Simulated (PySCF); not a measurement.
# MnH₄O₄+: ligand-field states

Wanted: ligand-field states for MnH₄O₄+.

Computed with PySCF 2.14.0 and routines of our own; the level stands in each step. Atoms count from 0.

## 1. The starting structure

9 atoms, charge 1, states of the metal's open shell are computed; geometry from: model geometry, bond lengths from ionic radii.

## 2. Ligand-field states: state-averaged CASSCF

What the job is given:

```
{"job": {"kind": "lf", "basis": {"metal": "x2c-TZVPall", "ligand": "x2c-SVPall"}, "nevpt": true}, "charge": 1, "metal": "Mn", "open_shell": "d2"}
Mn     0.000000     0.000000     0.000000
O      0.958401     0.958401     0.958402
H      0.704485     1.835856     1.270171
O     -0.958401    -0.958401     0.958402
H     -0.704485    -1.835856     1.270171
O     -0.958401     0.958401    -0.958402
H     -1.835856     0.704485    -1.270171
O      0.958401    -0.958401    -0.958402
H      1.835856    -0.704485    -1.270171
```

Method: state-averaged CASSCF of the metal d shell, SC-NEVPT2 on the averaged canonical orbitals, state-interaction spin-orbit coupling.

Launch:

```
OMP_NUM_THREADS=1 python lf_run.py task.json out
```

One launch serves the whole session: the jobs run in the order shown.

The log of the run:

```text
basis functions 124, electrons 60, active (2e, 5o)
stage 1: DIIS on the effective Fock matrix, level shift 0.30
cycle   1  E = -1454.8640459786  dE = -1.455e+03  max|g| = 1.577e+00
cycle   2  E = -1455.4018789107  dE = -5.378e-01  max|g| = 1.569e+00
cycle   3  E = -1458.2464130953  dE = -2.845e+00  max|g| = 4.571e-01
cycle   4  E = -1456.9054678235  dE =  1.341e+00  max|g| = 1.240e+00
cycle   5  E = -1456.4801794170  dE =  4.253e-01  max|g| = 1.476e+00
cycle   6  E = -1455.5850236618  dE =  8.952e-01  max|g| = 2.047e+00
cycle   7  E = -1454.6926072561  dE =  8.924e-01  max|g| = 2.064e+00
cycle   8  E = -1454.6162859677  dE =  7.632e-02  max|g| = 1.724e+00
cycle   9  E = -1454.7474557246  dE = -1.312e-01  max|g| = 1.714e+00
cycle  10  E = -1454.7945634989  dE = -4.711e-02  max|g| = 1.738e+00
cycle  11  E = -1454.8076555479  dE = -1.309e-02  max|g| = 1.731e+00
...
cycle  60  E = -1458.4275158759  dE = -3.824e-07  max|g| = 3.653e-04
cycle  61  E = -1458.4275160970  dE = -2.212e-07  max|g| = 3.435e-04
cycle  62  E = -1458.4275161912  dE = -9.417e-08  max|g| = 2.476e-04
cycle  63  E = -1458.4275162307  dE = -3.950e-08  max|g| = 1.009e-04
cycle  64  E = -1458.4275162577  dE = -2.701e-08  max|g| = 1.043e-04
cycle  65  E = -1458.4275162619  dE = -4.220e-09  max|g| = 5.961e-05
cycle  66  E = -1458.4275162687  dE = -6.789e-09  max|g| = 2.026e-05
cycle  67  E = -1458.4275162690  dE = -3.004e-10  max|g| = 2.035e-05
cycle  68  E = -1458.4275162702  dE = -1.170e-09  max|g| = 1.466e-05
cycle  69  E = -1458.4275162701  dE =  1.044e-10  max|g| = 1.226e-05
cycle  70  E = -1458.4275162706  dE = -4.945e-10  max|g| = 1.721e-06
converged average energy = -1458.4275162706

 mult deg   label        CASSCF/cm-1   NEVPT2/cm-1
   3   1   3B                  0.0           0.0
   1   1   1A              12284.6        5204.4
   1   1   1B              13762.0       12158.7
   3   2   3E              13425.8       14529.9
   3   1   3A              21293.6       22929.1
   1   2   1E              26355.2       24358.5
   1   1   1A              30242.0       27715.6
   1   1   1A              26426.7       28590.5
   3   1   3B              21244.0       28975.0
   3   2   3E              25282.7       30515.5
   1   2   1E              34575.8       37124.6
   1   1   1B              33836.8       37746.9
   3   1   3A              36060.7       38469.9
   3   2   3E              39038.0       41131.8
   1   1   1B              43107.3       45313.9
   1   1   1B              48950.9       47292.3
   1   1   1A              45965.0       48138.2
   1   2   1E              49460.8       48923.2
   1   1   1A              67777.1       58385.8

spin-orbit levels / cm-1
      0.00  x1  3B 1.00
      1.80  x2  3B 1.00
   5198.40  x1  1A 1.00
  12122.25  x1  1B 0.98
  14454.23  x1  3E 1.00
  14484.64  x1  3E 0.98
  14543.32  x1  3E 1.00
  14543.36  x1  3E 1.00
  14633.93  x1  3E 1.00
  14637.52  x1  3E 1.00
  22941.64  x2  3A 1.00
  22943.57  x1  3A 1.00
  24366.58  x1  1E 1.00
  24366.64  x1  1E 1.00
  27719.16  x1  1A 1.00
  28542.58  x1  1A 0.97 3E 0.03
  28946.85  x1  3B 0.97
  28964.93  x1  3B 0.99
  28964.96  x1  3B 0.99
  30507.47  x1  3E 1.00
  30547.52  x1  3E 0.97
  30548.95  x1  3E 0.99
  30549.02  x1  3E 0.99
  30557.18  x1  3E 1.00
  30607.59  x1  3E 0.97 1A 0.03
  37103.75  x1  1E 0.97
  37103.82  x1  1E 0.97
  37715.44  x1  1B 0.99
  38491.26  x1  3A 1.00
  38530.02  x2  3A 0.97
```

Run time: 10 s. Hardware: 1 thread of AMD EPYC 9R14, shared host; peak memory 0.29 GiB.

Warnings kept with the result: strongly covalent, metal-shell active space is small for this complex.

Key values:

```
             quantity     value
spin-orbit constant ζ  276 cm⁻¹
```

Powder susceptibility:

```
T (K)  χT (cm³ K/mol)  μ(eff)
    2           0.862    2.62
    5           0.943    2.75
   10           0.955    2.76
   20           0.959    2.77
   30           0.960    2.77
   50           0.961    2.77
   75           0.962    2.77
  100           0.964    2.78
  150           0.966    2.78
  200           0.969    2.78
  250           0.971    2.79
  300           0.973    2.79
```

Orbitals, density, ELF and potential are computed afterwards from the orbital file.

The spin density lies nearest to Mn0 81 %.

## 3. Ligand-field states: state-averaged CASSCF (angle to the S4 axis at 45°)

What the job is given:

```
{"job": {"kind": "lf", "basis": {"metal": "x2c-TZVPall", "ligand": "x2c-SVPall"}, "nevpt": true, "reuse": true}, "charge": 1, "metal": "Mn", "open_shell": "d2"}
Mn     0.000000     0.000000     0.000000
O      0.830000     0.830000     1.173797
H      0.534315     1.665685     1.555635
O     -0.830000    -0.830000     1.173797
H     -0.534315    -1.665685     1.555635
O     -0.830000     0.830000    -1.173797
H     -1.665685     0.534315    -1.555635
O      0.830000    -0.830000    -1.173797
H      1.665685    -0.534315    -1.555635
```

With the program's defaults for keys left out, this is: state-averaged CASSCF of the metal d shell, SC-NEVPT2 on the averaged canonical orbitals, state-interaction spin-orbit coupling.

The log of the run:

```text
basis functions 124, electrons 60, active (2e, 5o)
start from the orbitals of the previous structure
stage 1: DIIS on the effective Fock matrix, level shift 0.30
cycle   1  E = -1453.5705491378  dE = -1.454e+03  max|g| = 2.345e+00
cycle   2  E = -1457.5600472823  dE = -3.989e+00  max|g| = 7.704e-01
cycle   3  E = -1457.4806105805  dE =  7.944e-02  max|g| = 8.384e-01
cycle   4  E = -1458.3164399959  dE = -8.358e-01  max|g| = 1.952e-01
cycle   5  E = -1458.3698307444  dE = -5.339e-02  max|g| = 7.110e-02
cycle   6  E = -1458.3694912500  dE =  3.395e-04  max|g| = 1.288e-01
cycle   7  E = -1458.3591686165  dE =  1.032e-02  max|g| = 1.933e-01
cycle   8  E = -1458.3306527274  dE =  2.852e-02  max|g| = 2.648e-01
cycle   9  E = -1458.2591144156  dE =  7.154e-02  max|g| = 2.630e-01
cycle  10  E = -1458.1234399445  dE =  1.357e-01  max|g| = 3.275e-01
cycle  11  E = -1457.8541064758  dE =  2.693e-01  max|g| = 6.423e-01
cycle  12  E = -1457.4811212185  dE =  3.730e-01  max|g| = 9.206e-01
cycle  13  E = -1457.1254917310  dE =  3.556e-01  max|g| = 9.648e-01
cycle  14  E = -1456.7347694851  dE =  3.907e-01  max|g| = 1.232e+00
cycle  15  E = -1456.2363512913  dE =  4.984e-01  max|g| = 1.442e+00
stage 2: quasi-Newton rotations from the point of smallest gradient
cycle  17  E = -1458.3809674522  dE = -1.114e-02  max|g| = 3.580e-02
cycle  19  E = -1458.3833207498  dE = -2.353e-03  max|g| = 1.872e-02
cycle  20  E = -1458.3844477366  dE = -1.127e-03  max|g| = 7.813e-03
cycle  21  E = -1458.3845921400  dE = -1.444e-04  max|g| = 3.783e-03
cycle  22  E = -1458.3846422482  dE = -5.011e-05  max|g| = 1.821e-03
cycle  23  E = -1458.3846525892  dE = -1.034e-05  max|g| = 1.057e-03
cycle  24  E = -1458.3846574097  dE = -4.820e-06  max|g| = 3.363e-04
cycle  25  E = -1458.3846577978  dE = -3.881e-07  max|g| = 1.474e-04
cycle  26  E = -1458.3846578573  dE = -5.953e-08  max|g| = 5.893e-05
cycle  27  E = -1458.3846578662  dE = -8.836e-09  max|g| = 2.810e-05
cycle  28  E = -1458.3846578693  dE = -3.100e-09  max|g| = 1.444e-05
cycle  29  E = -1458.3846578698  dE = -5.020e-10  max|g| = 4.757e-06
converged average energy = -1458.3846578698

 mult deg   label        CASSCF/cm-1   NEVPT2/cm-1
   3   1   3B                  0.0           0.0
   1   1   1A              10449.3        4171.3
   1   1   1B              13795.4       12212.9
   3   1   3A              12173.4       14981.8
   3   2   3E              16017.5       19414.8
   1   1   1A              19686.3       19796.0
   3   1   3B              13898.4       22760.9
   1   2   1E              28402.2       28908.1
   1   1   1A              26915.0       30932.7
   1   1   1B              26054.2       31436.8
   3   2   3E              27106.2       35892.3
   1   1   1A              35982.4       38579.6
   3   2   3E              37411.6       39975.7
   1   2   1E              39798.5       43177.0
   1   2   1E              44983.1       46979.0
   3   1   3A              43316.8       48807.0
   1   1   1B              50925.9       54694.9
   1   1   1B              56983.3       56131.1
   1   1   1A              70357.8       62712.5

spin-orbit levels / cm-1
      0.00  x1  3B 1.00
      0.42  x2  3B 1.00
   4161.85  x1  1A 1.00
  12197.67  x1  1B 1.00
  14989.42  x2  3A 1.00
  14992.83  x1  3A 1.00
  19303.21  x1  3E 1.00
  19311.75  x1  3E 1.00
  19427.55  x1  3E 1.00
  19427.58  x1  3E 1.00
  19488.73  x1  3E 0.85 1A 0.15
  19550.38  x1  3E 1.00
  19863.17  x1  1A 0.85 3E 0.15
  22768.23  x2  3B 1.00
  22771.02  x1  3B 1.00
  28909.96  x1  1E 1.00
  28909.99  x1  1E 1.00
  30920.76  x1  1A 1.00
  31430.86  x1  1B 1.00
  35863.29  x1  3E 1.00
  35865.15  x1  3E 1.00
  35912.85  x1  3E 1.00
  35912.87  x1  3E 1.00
  35957.61  x1  3E 1.00
  35970.23  x1  3E 0.99
  38582.48  x1  1A 0.99
  39899.00  x1  3E 1.00
  39908.44  x1  3E 0.99
  39990.57  x1  3E 1.00
  39990.60  x1  3E 1.00
```

It took 5 s on 1 thread of AMD EPYC 9R14, shared host; peak memory 0.29 GiB.

Warnings kept with the result: strongly covalent, metal-shell active space is small for this complex.

In short:

```
             quantity     value
spin-orbit constant ζ  272 cm⁻¹
```

Powder susceptibility:

```
T (K)  χT (cm³ K/mol)  μ(eff)
    2           0.961    2.77
   20           0.967    2.78
  100           0.970    2.79
  300           0.978    2.80
```

## 4. Ligand-field states: state-averaged CASSCF (angle to the S4 axis at 50°)

What the job is given:

```
{"job": {"kind": "lf", "basis": {"metal": "x2c-TZVPall", "ligand": "x2c-SVPall"}, "nevpt": true, "reuse": true}, "charge": 1, "metal": "Mn", "open_shell": "d2"}
Mn     0.000000     0.000000     0.000000
O      0.899181     0.899181     1.067027
H      0.626000     1.757371     1.414133
O     -0.899181    -0.899181     1.067027
H     -0.626000    -1.757371     1.414133
O     -0.899181     0.899181    -1.067027
H     -1.757371     0.626000    -1.414133
O      0.899181    -0.899181    -1.067027
H      1.757371    -0.626000    -1.414133
```

With the program's defaults for keys left out, this is: state-averaged CASSCF of the metal d shell, SC-NEVPT2 on the averaged canonical orbitals, state-interaction spin-orbit coupling.

The log of the run:

```text
basis functions 124, electrons 60, active (2e, 5o)
start from the orbitals of the previous structure
stage 1: DIIS on the effective Fock matrix, level shift 0.30
cycle   1  E = -1456.5817567691  dE = -1.457e+03  max|g| = 1.255e+00
cycle   2  E = -1458.2606060459  dE = -1.679e+00  max|g| = 4.577e-01
cycle   3  E = -1458.2618505423  dE = -1.244e-03  max|g| = 4.246e-01
cycle   4  E = -1458.4008534064  dE = -1.390e-01  max|g| = 1.140e-01
cycle   5  E = -1458.4080675743  dE = -7.214e-03  max|g| = 8.976e-02
cycle   6  E = -1458.3943211023  dE =  1.375e-02  max|g| = 1.830e-01
cycle   7  E = -1458.3622637246  dE =  3.206e-02  max|g| = 2.973e-01
cycle   8  E = -1458.3287340973  dE =  3.353e-02  max|g| = 3.868e-01
cycle   9  E = -1458.2548424450  dE =  7.389e-02  max|g| = 5.659e-01
cycle  10  E = -1458.0703112229  dE =  1.845e-01  max|g| = 8.618e-01
cycle  11  E = -1457.6464627169  dE =  4.238e-01  max|g| = 1.207e+00
cycle  12  E = -1456.9896855795  dE =  6.568e-01  max|g| = 1.566e+00
cycle  13  E = -1456.3093227628  dE =  6.804e-01  max|g| = 1.677e+00
cycle  14  E = -1455.6865199493  dE =  6.228e-01  max|g| = 1.835e+00
cycle  15  E = -1455.0994628531  dE =  5.871e-01  max|g| = 1.992e+00
stage 2: quasi-Newton rotations from the point of smallest gradient
cycle  18  E = -1458.4134189340  dE = -5.351e-03  max|g| = 4.447e-02
cycle  19  E = -1458.4159793251  dE = -2.560e-03  max|g| = 1.600e-02
cycle  20  E = -1458.4163313261  dE = -3.520e-04  max|g| = 9.112e-03
cycle  21  E = -1458.4164004044  dE = -6.908e-05  max|g| = 2.331e-03
cycle  22  E = -1458.4164097612  dE = -9.357e-06  max|g| = 6.711e-04
cycle  23  E = -1458.4164116388  dE = -1.878e-06  max|g| = 4.518e-04
cycle  24  E = -1458.4164122852  dE = -6.464e-07  max|g| = 2.667e-04
cycle  25  E = -1458.4164124851  dE = -1.999e-07  max|g| = 1.067e-04
cycle  26  E = -1458.4164125157  dE = -3.060e-08  max|g| = 5.790e-05
cycle  27  E = -1458.4164125227  dE = -6.941e-09  max|g| = 2.417e-05
cycle  28  E = -1458.4164125245  dE = -1.779e-09  max|g| = 1.049e-05
cycle  29  E = -1458.4164125248  dE = -3.424e-10  max|g| = 3.786e-06
converged average energy = -1458.4164125248

 mult deg   label        CASSCF/cm-1   NEVPT2/cm-1
   3   1   3B                  0.0           0.0
   1   1   1A              11434.6        4154.4
   1   1   1B              13773.5       12150.1
   3   2   3E              14711.2       16445.2
   3   1   3A              16960.1       18526.0
   1   1   1A              24399.0       24550.9
   3   1   3B              17676.3       25841.5
   1   2   1E              27427.2       26165.4
   1   1   1A              28088.8       29030.3
   3   2   3E              26651.4       33340.8
   1   1   1B              30143.9       34628.7
   3   2   3E              37825.8       39805.5
   1   2   1E              37222.9       40058.0
   3   1   3A              39394.8       43194.5
   1   1   1A              40998.9       43842.0
   1   2   1E              47272.8       47472.8
   1   1   1B              46973.8       49632.0
   1   1   1B              52729.4       51264.1
   1   1   1A              68202.1       59312.3

spin-orbit levels / cm-1
      0.00  x1  3B 1.00
      1.16  x2  3B 1.00
   4147.93  x1  1A 1.00
  12128.52  x1  1B 0.99
  16353.46  x1  3E 1.00
  16369.09  x1  3E 0.99
  16452.82  x1  3E 1.00
  16452.83  x1  3E 1.00
  16553.61  x1  3E 0.99
  16559.89  x1  3E 1.00
  18542.29  x2  3A 1.00
  18551.61  x1  3A 0.99
  24560.59  x1  1A 1.00
  25840.79  x2  3B 0.98
  25845.81  x1  3B 1.00
  26177.42  x1  1E 0.98
  26177.43  x1  1E 0.98
  29012.32  x1  1A 0.99
  33309.10  x1  3E 0.99
  33325.10  x1  3E 1.00
  33359.49  x2  3E 1.00
  33395.43  x1  3E 1.00
  33412.94  x1  3E 0.99
  34623.58  x1  1B 0.99
  39750.39  x1  3E 1.00
  39759.92  x1  3E 1.00
  39820.71  x1  3E 0.98
  39820.72  x1  3E 0.98
  39888.92  x1  3E 1.00
  39910.88  x1  3E 0.99
```

Run time: 4.9 s. Hardware: 1 thread of AMD EPYC 9R14, shared host; peak memory 0.29 GiB.

Warnings kept with the result: strongly covalent, metal-shell active space is small for this complex.

From this job:

```
             quantity     value
spin-orbit constant ζ  274 cm⁻¹
```

Powder susceptibility:

```
T (K)  χT (cm³ K/mol)  μ(eff)
    2           0.921    2.71
   20           0.963    2.77
  100           0.967    2.78
  300           0.976    2.79
```

## 5. Ligand-field states: state-averaged CASSCF (angle to the S4 axis at 60°)

What the job is given:

```
{"job": {"kind": "lf", "basis": {"metal": "x2c-TZVPall", "ligand": "x2c-SVPall"}, "nevpt": true, "reuse": true}, "charge": 1, "metal": "Mn", "open_shell": "d2"}
Mn     0.000000     0.000000     0.000000
O      1.016538     1.016538     0.830000
H      0.781534     1.912905     1.100000
O     -1.016538    -1.016538     0.830000
H     -0.781534    -1.912905     1.100000
O     -1.016538     1.016538    -0.830000
H     -1.912905     0.781534    -1.100000
O      1.016538    -1.016538    -0.830000
H      1.912905    -0.781534    -1.100000
```

Level: state-averaged CASSCF of the metal d shell, SC-NEVPT2 on the averaged canonical orbitals, state-interaction spin-orbit coupling.

The log of the run:

```text
basis functions 124, electrons 60, active (2e, 5o)
start from the orbitals of the previous structure
stage 1: DIIS on the effective Fock matrix, level shift 0.30
cycle   1  E = -1453.7192802784  dE = -1.454e+03  max|g| = 2.246e+00
cycle   2  E = -1457.7102938867  dE = -3.991e+00  max|g| = 7.305e-01
cycle   3  E = -1457.4547805360  dE =  2.555e-01  max|g| = 9.925e-01
cycle   4  E = -1458.3532955745  dE = -8.985e-01  max|g| = 1.735e-01
cycle   5  E = -1458.4056045897  dE = -5.231e-02  max|g| = 1.532e-01
cycle   6  E = -1458.4181521581  dE = -1.255e-02  max|g| = 8.329e-02
cycle   7  E = -1458.4209604291  dE = -2.808e-03  max|g| = 6.298e-02
cycle   8  E = -1458.4178175716  dE =  3.143e-03  max|g| = 7.485e-02
cycle   9  E = -1458.4114517658  dE =  6.366e-03  max|g| = 1.143e-01
cycle  10  E = -1458.3954807958  dE =  1.597e-02  max|g| = 1.749e-01
cycle  11  E = -1458.3547851709  dE =  4.070e-02  max|g| = 2.749e-01
cycle  12  E = -1458.2521943801  dE =  1.026e-01  max|g| = 4.462e-01
cycle  13  E = -1457.9836061623  dE =  2.686e-01  max|g| = 7.492e-01
cycle  14  E = -1457.3551915697  dE =  6.284e-01  max|g| = 1.263e+00
cycle  15  E = -1456.1791613255  dE =  1.176e+00  max|g| = 1.714e+00
stage 2: quasi-Newton rotations from the point of smallest gradient
cycle  17  E = -1458.4229243147  dE = -1.964e-03  max|g| = 3.552e-02
cycle  18  E = -1458.4234807754  dE = -5.565e-04  max|g| = 4.832e-02
cycle  19  E = -1458.4243625695  dE = -8.818e-04  max|g| = 8.796e-03
cycle  20  E = -1458.4244216525  dE = -5.908e-05  max|g| = 2.439e-03
cycle  21  E = -1458.4244446412  dE = -2.299e-05  max|g| = 1.902e-03
cycle  22  E = -1458.4244490924  dE = -4.451e-06  max|g| = 1.023e-03
cycle  23  E = -1458.4244506025  dE = -1.510e-06  max|g| = 3.276e-04
cycle  24  E = -1458.4244509663  dE = -3.638e-07  max|g| = 1.469e-04
cycle  25  E = -1458.4244509931  dE = -2.682e-08  max|g| = 5.936e-05
cycle  26  E = -1458.4244509998  dE = -6.739e-09  max|g| = 2.744e-05
cycle  27  E = -1458.4244510011  dE = -1.232e-09  max|g| = 9.567e-06
converged average energy = -1458.4244510011

 mult deg   label        CASSCF/cm-1   NEVPT2/cm-1
   3   1   3B                  0.0           0.0
   1   1   1A              13070.4        7088.8
   1   1   1B              13763.9       12220.3
   3   2   3E              11884.3       13214.2
   1   2   1E              24972.1       23101.8
   1   1   1A              25410.7       26136.1
   3   2   3E              23073.5       27410.2
   3   1   3A              24408.0       28632.8
   3   1   3B              25288.9       32895.6
   1   1   1A              35751.9       33632.7
   1   2   1E              31506.5       34004.5
   3   1   3A              34146.7       34264.3
   1   1   1B              37240.9       40868.5
   1   1   1B              38774.3       41169.3
   3   2   3E              41070.2       43891.1
   1   1   1B              45318.1       44296.7
   1   1   1A              48628.3       49116.6
   1   2   1E              51924.5       51619.7
   1   1   1A              70901.8       63271.4

spin-orbit levels / cm-1
      0.00  x1  3B 1.00
      2.40  x2  3B 1.00
   7078.74  x1  1A 1.00
  12141.70  x1  1B 0.92 3E 0.07
  13153.35  x1  3E 1.00
  13224.60  x1  3E 0.93 1B 0.07
  13229.85  x1  3E 1.00
  13230.01  x1  3E 1.00
  13307.91  x1  3E 1.00
  13318.33  x1  3E 1.00
  23111.09  x1  1E 1.00
  23111.29  x1  1E 1.00
  26063.17  x1  1A 0.94 3E 0.06
  27397.67  x1  3E 0.98
  27397.76  x1  3E 0.98
  27407.87  x1  3E 1.00
  27416.49  x1  3E 1.00
  27431.85  x1  3E 1.00
  27456.28  x1  3E 0.91 1A 0.05 3A 0.04
  28666.62  x2  3A 0.98
  28706.23  x1  3A 0.96 3E 0.04
  32901.86  x2  3B 0.99
  32916.20  x1  3B 1.00
  33647.36  x1  1A 1.00
  33950.32  x1  1E 0.79 3A 0.20
  33950.45  x1  1E 0.79 3A 0.20
  34283.94  x1  3A 1.00
  34371.63  x1  3A 0.79 1E 0.20
  34371.67  x1  3A 0.79 1E 0.20
  40833.11  x1  1B 0.98
```

Wall time 5.1 s (1 thread of AMD EPYC 9R14, shared host); peak memory 0.29 GiB.

Warnings kept with the result: strongly covalent, metal-shell active space is small for this complex.

From this job:

```
             quantity     value
spin-orbit constant ζ  278 cm⁻¹
```

Powder susceptibility:

```
T (K)  χT (cm³ K/mol)  μ(eff)
    2           0.792    2.52
   20           0.955    2.76
  100           0.961    2.77
  300           0.971    2.79
```

[end of part 1 of 2]
